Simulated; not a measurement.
**Nb started on a Ca site in rocksalt CaO, 64 atoms, charge −1**

Wanted: geometry, formation energy and gap levels of the defect, compared across PBEsol and HSE06.

Program: an electronic-structure code, PAW, plane waves. These are calculated values, not measurements.

## (1) The starting cell

64 atoms (32 O, 31 Ca, 1 Nb); a = 9.535 Å, b = 9.535 Å, c = 9.535 Å, α = 90.00°, β = 90.00°, γ = 90.00°. All atoms were shaken off their sites by about 0.02 Å along each axis; atoms next to an added one may be pushed further to make room. Defect site 1: (0.500, 0.500, 0.500). Starting moments add up to 2 μB.

Plan of the steps: (2) PBEsol relaxation at the single k point (¼, ¼, ¼), on 1 × NVIDIA GB300 Max-Q with 8 threads of Arm Neoverse-V2; (3) HSE06 single point at the single k point (¼, ¼, ¼), on 1 × NVIDIA GB300 Max-Q with 8 threads of Arm Neoverse-V2.

## (2) Relaxation of the positions (PBEsol)

in.yaml

```yaml
crystal:
  lattice:
    - [9.535200, 0.000000, 0.000000]
    - [0.000000, 9.535200, 0.000000]
    - [0.000000, 0.000000, 9.535200]
  atoms:
    - { symbol: O, position: [0.251934, 0.001510, 0.999750] }
    - { symbol: O, position: [0.250600, 0.000355, 0.503785] }
    - { symbol: O, position: [0.251182, 0.499090, 0.000443] }
    - { symbol: O, position: [0.253899, 0.501974, 0.498141], spin: 0.286 }
    - { symbol: O, position: [0.751095, 0.998038, 0.001942] }
    - { symbol: O, position: [0.751973, 0.998090, 0.499450] }
    - { symbol: O, position: [0.749861, 0.500947, 0.000116] }
    - { symbol: O, position: [0.751182, 0.499955, 0.499173], spin: 0.286 }
    - { symbol: O, position: [0.002741, 0.246368, 0.001206] }
    - { symbol: O, position: [0.001682, 0.247395, 0.503153] }
    - { symbol: O, position: [0.002360, 0.748896, 0.997229] }
    - { symbol: O, position: [0.999538, 0.752399, 0.501577] }
    - { symbol: O, position: [0.502702, 0.247944, 0.004432] }
    - { symbol: O, position: [0.503284, 0.252072, 0.500205], spin: 0.286 }
    - { symbol: O, position: [0.497327, 0.754175, 0.001819] }
    - { symbol: O, position: [0.498576, 0.749405, 0.500110], spin: 0.286 }
    - { symbol: O, position: [0.999479, 0.001163, 0.247534] }
    - { symbol: O, position: [0.998423, 0.000856, 0.751146] }
    - { symbol: O, position: [0.998204, 0.501520, 0.247416] }
    - { symbol: O, position: [0.000396, 0.498145, 0.751567] }
    - { symbol: O, position: [0.502155, 0.003955, 0.251615] }
    - { symbol: O, position: [0.497993, 0.002220, 0.749512] }
    - { symbol: O, position: [0.499317, 0.501967, 0.246708], spin: 0.286 }
    - { symbol: O, position: [0.498008, 0.498724, 0.753150], spin: 0.286 }
    - { symbol: O, position: [0.248414, 0.249493, 0.251970] }
    - { symbol: O, position: [0.246112, 0.252267, 0.751183] }
    - { symbol: O, position: [0.253085, 0.752429, 0.253500] }
    - { symbol: O, position: [0.247186, 0.749811, 0.753635] }
    - { symbol: O, position: [0.748375, 0.250238, 0.249929] }
    - { symbol: O, position: [0.747091, 0.249396, 0.748964] }
    - { symbol: O, position: [0.748302, 0.752015, 0.250849] }
    - { symbol: O, position: [0.750130, 0.746858, 0.748633] }
    - { symbol: Ca, position: [0.001414, 0.000293, 0.999899] }
    - { symbol: Ca, position: [0.997029, 0.998972, 0.497442] }
    - { symbol: Ca, position: [0.002529, 0.500032, 0.001730] }
    - { symbol: Ca, position: [0.997174, 0.500819, 0.500901] }
    - { symbol: Ca, position: [0.500635, 0.999880, 0.998897] }
    - { symbol: Ca, position: [0.499533, 0.001244, 0.498768] }
    - { symbol: Ca, position: [0.501707, 0.500030, 0.003560] }
    - { symbol: Ca, position: [0.251953, 0.253248, 0.997394] }
    - { symbol: Ca, position: [0.250545, 0.247692, 0.498420] }
    - { symbol: Ca, position: [0.251451, 0.750203, 0.000845] }
    - { symbol: Ca, position: [0.251956, 0.747659, 0.501963] }
    - { symbol: Ca, position: [0.751063, 0.247561, 0.995016] }
    - { symbol: Ca, position: [0.748201, 0.246730, 0.499793] }
    - { symbol: Ca, position: [0.755007, 0.752082, 0.995927] }
    - { symbol: Ca, position: [0.750076, 0.753576, 0.498675] }
    - { symbol: Ca, position: [0.251000, 0.002729, 0.248651] }
    - { symbol: Ca, position: [0.251543, 0.999232, 0.751683] }
    - { symbol: Ca, position: [0.245616, 0.500541, 0.250813] }
    - { symbol: Ca, position: [0.249862, 0.499572, 0.753335] }
    - { symbol: Ca, position: [0.749576, 0.001612, 0.249441] }
    - { symbol: Ca, position: [0.751219, 0.001165, 0.747580] }
    - { symbol: Ca, position: [0.750617, 0.497030, 0.249052] }
    - { symbol: Ca, position: [0.748257, 0.501408, 0.748689] }
    - { symbol: Ca, position: [0.000883, 0.246169, 0.251301] }
    - { symbol: Ca, position: [0.998892, 0.250539, 0.750353] }
    - { symbol: Ca, position: [0.998486, 0.749524, 0.250491] }
    - { symbol: Ca, position: [0.998693, 0.747574, 0.747760] }
    - { symbol: Ca, position: [0.499379, 0.249778, 0.248433] }
    - { symbol: Ca, position: [0.497646, 0.248335, 0.749446] }
    - { symbol: Ca, position: [0.501489, 0.748111, 0.252838] }
    - { symbol: Ca, position: [0.499222, 0.750853, 0.749549] }
    - { symbol: Nb, position: [0.500695, 0.500291, 0.500809], spin: 0.286 }
  symmetry: { detect: false }
kpoints:
  mp_grid: { grid: [1, 1, 1], shift: [0.25, 0.25, 0.25] }
hamiltonian:
  xc: pbesol
total_charge: -1
magnetization:
  spin_polarized: true
scf:
  occupations: { method: fermi_dirac, width: 0.01 }
relax:
  f_tol: 0.03
  max_steps: 80
  escape_saddle: false
  adjacent_minimum: "off"
output:
  forces: true
  eigenvalues: true
  populations: true
  charged_corrections: { epsilon: 11.9 }
```

Command:

```sh
> dft run in.yaml --threads 8 --pin off --max-ram 118750MiB --runs-dir r --events-out ev --progress --plain --backend cuda --devices 0,
```

After this run come: HSE06 on the final geometry.

Q: Predict the outcome of this session. Wanted: for each run, formation energy; host gap; top filled to lowest empty; moment.

**Answer**, as computed:

```
             level        time  formation energy (eV)  host gap (eV)  top filled to lowest empty (eV)  moment (μB)
PBEsol, relaxation  11 s (GPU)                   7.43           3.48                             0.14         2.00
             HSE06  59 s (GPU)                   8.69           5.28                             0.58         2.00
```

```
            quantity                             value
          relaxation  5 recorded steps, 0.44 eV gained
       largest shift                     0.09 Å (Ca50)
largest local moment                    +2.04 μB on Nb
```

**What this shows.** The relaxation lowers the energy by 0.44 eV; the largest shift is 0.09 Å (Ca50). Part of this undoes the random shake of the start. The formation energy at E_F = VBM goes from 7.43 eV (PBEsol) to 8.69 eV (HSE06), as the host gap goes from 3.48 to 5.28 eV. The reservoirs are the elements' reference phases; where the defect changes the composition, the value depends on that choice. HSE06 puts 4 localised levels over 0.1 eV inside the gap, at 3.49 (filled), 3.54 (filled), 3.83 (filled), 4.93 (filled) eV, the tightest of them shared by about 3 atoms. The one k point lies off Γ, so the host's band edges aren't sampled; a defect level near or above the conduction edge can stay filled here though it would empty into the band on a fuller mesh. The host's edges were read at Γ, so band-like levels at this k point need not coincide with them. One k point and a cell of this size can leave errors of several tenths of an eV. The dielectric constant of 11.9 in the correction is an assumed value.
